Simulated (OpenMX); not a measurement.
**CuF in OpenMX: the effect of dispersion**

The system is CuF.

```
CELL_PARAMETERS angstrom
2.47101 0.00000 0.00000
0.00000 2.47101 0.00000
0.00000 0.00000 3.41650
ATOMIC_POSITIONS crystal
Cu 0.00000 0.00000 0.00000
F 0.50000 0.50000 0.50000
```

The cell was built by a generator and needn't be a form met in nature.

Alike in all runs:

```yaml
Program: OpenMX 3.8.5
Task: single point
Functional: PBE
Potentials_or_basis: OpenMX 2013 PBE set, Cu6.0H-s3p2d2, F6.0-s2p2d1, grid cutoff 500 Ry
k_mesh: 9 × 9 × 7
Occupations: fermi-dirac, width 0.05 eV
Spin: no spin polarisation
```

```csv
dispersion,pressure (GPa)
none,6.4
D3,3.2
D3(BJ),?
D4,3.1
```

**Question.** What does the run with dispersion D3(BJ) give?

**Answer.** Pressure 2.5 GPa.

Caveats: the basis of atomic orbitals isn't converged, which shifts pressures, moduli and gaps; the run has no spin polarisation; pairwise dispersion overbinds metals, which lowers pressure and volume (some runs).

Wall-clock times with 2 atoms in the input: PBE single point, 59 s; PBE+D3 single point, 60 s; PBE+D4 single point, 61 s; PBE+D3(BJ) single point, 62 s. They ran on one thread of Arm Neoverse V2. This isn't a like-for-like benchmark. The hosts were shared, so the times are rough.
